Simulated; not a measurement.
# FeB2: the cost of one run

Computed with an electronic-structure code (DFT PBE, scalar-relativistic, plane waves, PAW, unless a step's input says otherwise).

29 further runs of the same task are left out: 1 that didn't finish, 28 set aside as unsound or not needed.

## Step 1: Starting point

Symmetry: P6/mmm, No. 191, hexagonal system. The conventional cell has a = 3.028 Å, b = 3.028 Å, c = 2.736 Å, α = 90.00°, β = 90.00°, γ = 120.00°. Fe (site symmetry 6/mmm) is surrounded by 12 B at 2.22 Å. B (site symmetry -6m2) is surrounded by 3 B at 1.75 Å and 6 Fe at 2.22 Å.

Coordinates:

```
CELL_PARAMETERS angstrom
3.02810 0.00000 0.00000
-1.51405 2.62241 0.00000
0.00000 0.00000 2.73614
ATOMIC_POSITIONS crystal
Fe 0.00000 0.00000 0.00000
B 0.33333 0.66667 0.50000
B 0.66667 0.33333 0.50000
```

This cell was relaxed beforehand with the same method: volume 7.24 Å³/atom, gap on the mesh none (metal), site moments up to 0.7 μB.

## Step 2: Plan of the line

The energy is mapped over volume and a fixed ferromagnetic moment.

The axes are (1) volume per atom: 7 values from 5.94 to 8.55 Å³; (2) total spin moment of the cell, held fixed: 9 values from 0.000 to 3.000 μB.

Nothing else is relaxed (shape and fractional coordinates fixed). Points are written as (first, second).

## Step 3: Grid point (5.94 Å³, 1.875 μB)

File input.yaml:

```yaml
crystal:
  lattice:
    - [2.8342964566, 0.0, 0.0]
    - [-1.4171482283, 2.4545727333, 0.0]
    - [0.0, 0.0, 2.5610225391]
  atoms:
    - { symbol: Fe, position: [0.0, 0.0, 0.0], spin: 1.875 }
    - { symbol: B, position: [0.3333333333, 0.6666666667, 0.5] }
    - { symbol: B, position: [0.6666666667, 0.3333333333, 0.5] }
basis:
  ecutwfc: 520.0
kpoints:
  mp_grid: { grid: [18, 18, 16] }
hamiltonian:
  xc: pbe
scf:
  occupations: { method: gaussian, width: 0.15 }
  lower_state_search: "off"
output:
  forces: true
  stress: true
  eigenvalues: true
  populations: true
magnetization:
  spin_polarized: true
  initial_magnetization: 1.875
  spin_locking: { lock_magnetization: hard }
```

The run is started by

```bash
dft run input.yaml --threads 2 --pin off --max-ram 4096MiB --backend cpu --events-out ev --progress --plain --runs-dir out
```

Q: Estimate wall time and peak memory on 2 threads of Arm Neoverse V2, shared host.

About 8.9 s, with a peak of 0.48 GiB.
